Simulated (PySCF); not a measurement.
# A workflow on GeNH5 (SMILES [NH2][GeH3])

Aim: the energy along one coordinate (CAM-B3LYP-D4/pcSseg-1), then an energy scan (CCSD(T)/Sapporo-DZP) of GeNH5. The job is set up through a Python script.

Program for the calculation: PySCF 2.14.0.

## Step 1: The molecule

GeNH5 has 7 atoms, charge 0, and is taken as a singlet. SMILES: `[NH2][GeH3]`. Geometry: relaxed at PBE0-D4/def2-TZVP.

Bond lengths: N1–Ge2 1.843 Å, N1–H3 1.011 Å, N1–H4 1.011 Å, Ge2–H5 1.536 Å, Ge2–H6 1.548 Å, Ge2–H7 1.536 Å. Angles: N1–Ge2–H5 106.8°, N1–Ge2–H6 114.5°, N1–Ge2–H7 106.9°, Ge2–N1–H3 113.7°, Ge2–N1–H4 113.6°, H5–Ge2–H6 108.8°, H5–Ge2–H7 111.1°, H6–Ge2–H7 108.7°, H3–N1–H4 108.0°.

## Step 2: An energy scan at CAM-B3LYP-D4/pcSseg-1 (density fitting, max memory mb 1860) (run 1)

The input, start.xyz:

```xyz
7

N     -0.107500    -1.162200    -0.097000
Ge     0.157800     0.661500    -0.112100
H      0.362800    -1.634300     0.663400
H     -1.082500    -1.429000    -0.075400
H     -0.576500     1.207700    -1.345800
H     -0.365100     1.397200     1.145200
H      1.672400     0.891400    -0.224200
```

The input, run.py:

```python
# [NH2][GeH3]
import numpy
from pyscf import gto, dft
from scipy.spatial.transform import Rotation

mol = gto.M(
    atom='start.xyz',
    max_memory=1860,
    basis='pcsseg-1',
    verbose=3,
)

x0 = mol.atom_coords(unit='angstrom')
axis = x0[0] - x0[1]
r0 = 178.047  # dihedral 5-2-1-3 of the start, degrees
axis /= numpy.linalg.norm(axis)
dm = None
scan, good = [], []
for r in [0, 40, 80, 120, 160]:
    xyz = x0.copy()
    xyz[[0, 2, 3]] = Rotation.from_rotvec(axis * numpy.radians(r - r0)).apply(x0[[0, 2, 3]] - x0[0]) + x0[0]
    mol.set_geom_(xyz, unit='angstrom')
    mf = dft.RKS(mol, xc='cam-b3lyp')
    mf = mf.density_fit()
    mf.disp = 'd4'
    mf.kernel(dm0=dm)
    dm = mf.make_rdm1()
    e_final = mf.e_tot
    scan.append((r, e_final))
    good.append(mf.converged)
    print('dihedral = %.1f deg   E = %.8f Eh   converged: %s' % (r, e_final, good[-1]))

e0 = min(e for r, e in scan)
print('angle   E - Emin (kcal/mol)')
for r, e in scan:
    print('%6.3f %10.3f' % (r, (e - e0) * 627.5095))
```

Run with:

```
$ OMP_NUM_THREADS=1 python run.py
```

Output:

```text
WARN: Even tempered Gaussians are generated as DF auxbasis for  Ge N H

WARN: Even tempered Gaussians are generated as DF auxbasis for  Ge N H

converged SCF energy = -2134.63305745294
dihedral = 0.0 deg   E = -2134.63305745 Eh   converged: True

WARN: Even tempered Gaussians are generated as DF auxbasis for  Ge N H

WARN: Even tempered Gaussians are generated as DF auxbasis for  Ge N H

converged SCF energy = -2134.63313717077
dihedral = 40.0 deg   E = -2134.63313717 Eh   converged: True

WARN: Even tempered Gaussians are generated as DF auxbasis for  Ge N H

WARN: Even tempered Gaussians are generated as DF auxbasis for  Ge N H

converged SCF energy = -2134.63263404172
dihedral = 80.0 deg   E = -2134.63263404 Eh   converged: True

WARN: Even tempered Gaussians are generated as DF auxbasis for  Ge N H

WARN: Even tempered Gaussians are generated as DF auxbasis for  Ge N H

converged SCF energy = -2134.63306811478
dihedral = 120.0 deg   E = -2134.63306811 Eh   converged: True

WARN: Even tempered Gaussians are generated as DF auxbasis for  Ge N H

WARN: Even tempered Gaussians are generated as DF auxbasis for  Ge N H

converged SCF energy = -2134.63497718319
dihedral = 160.0 deg   E = -2134.63497718 Eh   converged: True
angle   E - Emin (kcal/mol)
 0.000      1.205
40.000      1.155
80.000      1.470
120.000      1.198
160.000      0.000
```

Run time: 26 s. Hardware: 1 thread of Arm Neoverse V2, shared host; peak memory 0.39 GiB.

The scan, from its lowest point:

```tsv
H5–Ge2–N1–H3 (°)	energy (kJ/mol)
0.000	5.0
40.000	4.8
80.000	6.2
120.000	5.0
160.000	0.0
```

## Step 3: The energy along one coordinate at CCSD(T)/Sapporo-DZP (max memory mb 1860) (run 2)

Edit start.xyz of step 2 so:

```diff
@@ -1,3 +1,3 @@
 7
-
+GeH5N
 N     -0.107500    -1.162200    -0.097000
```

The input, calc.py:

```python
import numpy
from pyscf import gto, scf, cc
from scipy.spatial.transform import Rotation

molecule = gto.M(
    atom='start.xyz',
    max_memory=1860,
    verbose=3,
    basis='sapporo-dzp',
)

x0 = molecule.atom_coords(unit='angstrom')
axis = x0[0] - x0[1]
r0 = 178.047  # dihedral 5-2-1-3 of the start, degrees
axis /= numpy.linalg.norm(axis)

scan, good = [], []
for r in [0, 40, 80, 120, 160, 200, 240, 280, 320]:
    xyz = x0.copy()
    xyz[[0, 2, 3]] = Rotation.from_rotvec(axis * numpy.radians(r - r0)).apply(x0[[0, 2, 3]] - x0[0]) + x0[0]
    molecule.set_geom_(xyz, unit='angstrom')
    mf = scf.RHF(molecule)
    mf.kernel()
    mycc = cc.CCSD(mf, frozen=10)
    mycc.kernel()
    e_t = mycc.ccsd_t()
    etot = mycc.e_tot + e_t
    scan.append((r, etot))
    good.append(mf.converged and mycc.converged)
    print('dihedral = %.1f deg   E = %.8f Eh   converged: %s' % (r, etot, good[-1]))

e0 = min(e for r, e in scan)
print('angle   E - Emin (kcal/mol)')
for r, e in scan:
    print('%6.3f %10.3f' % (r, (e - e0) * 627.5095))
```

Run with:

```
$ OMP_NUM_THREADS=1 python calc.py
```

Output:

```text
converged SCF energy = -2132.70739690863
E(CCSD) = -2133.050128172148  E_corr = -0.3427312635171375
CCSD(T) correction = -0.00884343221588115
dihedral = 0.0 deg   E = -2133.05897160 Eh   converged: True
converged SCF energy = -2132.7075620474
E(CCSD) = -2133.049980263973  E_corr = -0.3424182165705729
CCSD(T) correction = -0.0088240780104958
dihedral = 40.0 deg   E = -2133.05880434 Eh   converged: True
converged SCF energy = -2132.70709566265
E(CCSD) = -2133.049532951563  E_corr = -0.3424372889115905
CCSD(T) correction = -0.00882775698586687
dihedral = 80.0 deg   E = -2133.05836071 Eh   converged: True
converged SCF energy = -2132.70749321651
E(CCSD) = -2133.050326642928  E_corr = -0.3428334264185948
CCSD(T) correction = -0.00887835250567708
dihedral = 120.0 deg   E = -2133.05920500 Eh   converged: True
converged SCF energy = -2132.70944875147
E(CCSD) = -2133.052192531013  E_corr = -0.3427437795468895
CCSD(T) correction = -0.00891092830356446
dihedral = 160.0 deg   E = -2133.06110346 Eh   converged: True
converged SCF energy = -2132.70925309771
E(CCSD) = -2133.052022068454  E_corr = -0.3427689707408487
CCSD(T) correction = -0.00890907855012418
dihedral = 200.0 deg   E = -2133.06093115 Eh   converged: True
converged SCF energy = -2132.70731629049
E(CCSD) = -2133.050121249144  E_corr = -0.3428049586525004
CCSD(T) correction = -0.00887149020558773
dihedral = 240.0 deg   E = -2133.05899274 Eh   converged: True
converged SCF energy = -2132.70716282459
E(CCSD) = -2133.049551211901  E_corr = -0.3423883873082033
CCSD(T) correction = -0.00882314264810658
dihedral = 280.0 deg   E = -2133.05837435 Eh   converged: True
converged SCF energy = -2132.70754609634
E(CCSD) = -2133.050009210777  E_corr = -0.3424631144323574
CCSD(T) correction = -0.00882647543217637
dihedral = 320.0 deg   E = -2133.05883569 Eh   converged: True
angle   E - Emin (kcal/mol)
 0.000      1.338
40.000      1.443
80.000      1.721
120.000      1.191
160.000      0.000
200.000      0.108
240.000      1.324
280.000      1.713
320.000      1.423
```

It took 64 s on 1 thread of Arm Neoverse V2, shared host; peak memory 0.22 GiB.

The scan, from its lowest point:

```tsv
H5–Ge2–N1–H3 (°)	energy (kJ/mol)
0.000	5.6
40.000	6.0
80.000	7.2
120.000	5.0
160.000	0.0
200.000	0.5
240.000	5.5
280.000	7.2
320.000	6.0
```
